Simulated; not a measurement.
# VTeSe: the cost of one run

Method: DFT PBE+D3(BJ), scalar-relativistic, plane waves, PAW.

### Step 1. The structure to begin with

Symmetry: P3m1, No. 156, trigonal system. The conventional cell has a = 3.833 Å, b = 3.833 Å, c = 20.251 Å, α = 90.00°, β = 90.00°, γ = 120.00°. Around V (site symmetry 3m) lie 3 Se at 2.75 Å and 3 Te at 2.75 Å. Se (site symmetry 3m) is surrounded by 3 V at 2.75 Å. Te (site symmetry 3m) is surrounded by 3 V at 2.75 Å.

Coordinates:

```xyz
3
Lattice="3.8327 0.0000 0.0000 -1.9163 3.3192 0.0000 0.0000 0.0000 20.2507" Properties=species:S:1:pos:R:3 pbc="T T T"
V     0.0000    0.0000   10.1254
Se    0.0000    2.2128   11.7507
Te    1.9163    1.1064    8.5000
```

Free-standing sheet.

### Step 2. Relaxing the sheet and its cell in the plane

The input, input.yaml:

```yaml
crystal:
  lattice:
    - [3.83269488, 0.0, 0.0]
    - [-1.91634744, 3.31921113, 0.0]
    - [0.0, 0.0, 20.2507426635]
  atoms:
    - { symbol: V, position: [0.0, 0.0, 0.5], spin: 2.0 }
    - { symbol: Se, position: [0.33333333, 0.66666667, 0.5802623074] }
    - { symbol: Te, position: [0.66666667, 0.33333333, 0.4197376926] }
basis:
  ecutwfc: 420
  fft_grid_basis: typed
kpoints:
  mp_grid: { grid: [12, 12, 1] }
hamiltonian:
  xc: pbe
  dispersion: d3bj
scf:
  occupations: { method: gaussian, width: 0.05 }
output:
  forces: true
  eigenvalues: true
  populations: true
  stress: true
efield:
  axis: 3
  dipole_correction: true
  ramp_width: 0.04
magnetization:
  spin_polarized: true
relax:
  adjacent_minimum: "off"
  f_tol: 0.02
  max_steps: 60
  cell: { fix: [c, alpha, beta], stress_tol: 0.05 }
```

On the command line:

```
$ dft run input.yaml --threads 1 --pin off --max-ram 2211MiB --backend cpu --events-out ev --progress --plain --runs-dir out
```

Q: Estimate wall time and peak memory on 1 thread of Arm Neoverse V2, shared host.

About 4.6 min, with a peak of 0.64 GiB.
